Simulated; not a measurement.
## H4SSn, SMILES [SH][SnH3]: the energy of protonation at one site

Computed with an electronic-structure code through its Python package.

The script reads `h4ssn.xyz`:
```text
6

S     1.09260   -0.96490    1.31160
Sn   -0.31420    0.45400   -0.15140
H     1.09960   -1.93730    0.31920
H    -1.70920   -0.38780   -0.55970
H     0.58230    0.80400   -1.63310
H    -0.70900    1.96800    0.66710
```

`pa.py`:
```python
"""Adding a proton to H4SSn."""

import dft as az
import numpy as np

BASIS = "def2-SVP"
FUNCTIONAL = "pbe0"
CHARGE = 1
FORCE_TOL = 0.01

mol = az.Crystal.molecule_from_extxyz("h4ssn.xyz")

calc = (
    mol.calculation()
    .basis(gaussian=BASIS)
    .functional(FUNCTIONAL)
)
symbols = [site.symbol for site in mol.cartesian_sites]
start = np.array([site.position_ang for site in mol.cartesian_sites], dtype=float)
data = calc.relax(force_tolerance=0.01).run(threads=1).report
end = np.array(data["positions_ang"])

# put the proton on the side away from the neighbours, slightly off axis
away = sum((end[0] - end[j]) / np.linalg.norm(end[0] - end[j]) for j in [1, 2]) + np.array([0.15, 0.1, -0.2])
proton = end[0] + 1.4 * away / np.linalg.norm(away)
acid = az.Crystal.molecule()
for symbol, place in zip(symbols, end):
    acid = acid.atom(symbol, place.tolist())
acid = acid.atom("H", proton.tolist())
protonated = acid.calculation()
protonated = protonated.basis(gaussian=BASIS)
protonated = protonated.functional(FUNCTIONAL)
protonated = protonated.charge(CHARGE)
protonated = protonated.relax(force_tolerance=FORCE_TOL, max_steps=80)
after = protonated.run(threads=1).report
xyz = np.array(after["positions_ang"])
reach = np.linalg.norm(xyz[:-1] - xyz[-1], axis=1)
print(f"base {data['free_energy_ev']:.5f} eV, protonated {after['free_energy_ev']:.5f} eV")
print(f"the proton ends {reach.min():.3f} A from {symbols[reach.argmin()]}{reach.argmin()}")
print(f"electronic proton affinity {(data['free_energy_ev'] - after['free_energy_ev']):.3f} eV")
```

Running `python pa.py` prints:
```text
base -16724.70344 eV, protonated -16733.28932 eV
the proton ends 1.357 A from S0
electronic proton affinity 8.586 eV
```

Notes:
- Total energies depend on the basis set; only differences at equal settings carry meaning.
- The proton is put on one chosen atom, which needn't be the most basic site, so the molecule's proton affinity can be higher; the ends are stationary points, not checked by frequencies, and zero-point and thermal terms count only where printed.
- def2 sets replace the cores of elements past krypton by effective core potentials.
- Wall time of the script: 52 s on 1 thread of Arm Neoverse V1, with other jobs on the host, peak memory 0.21 GiB.
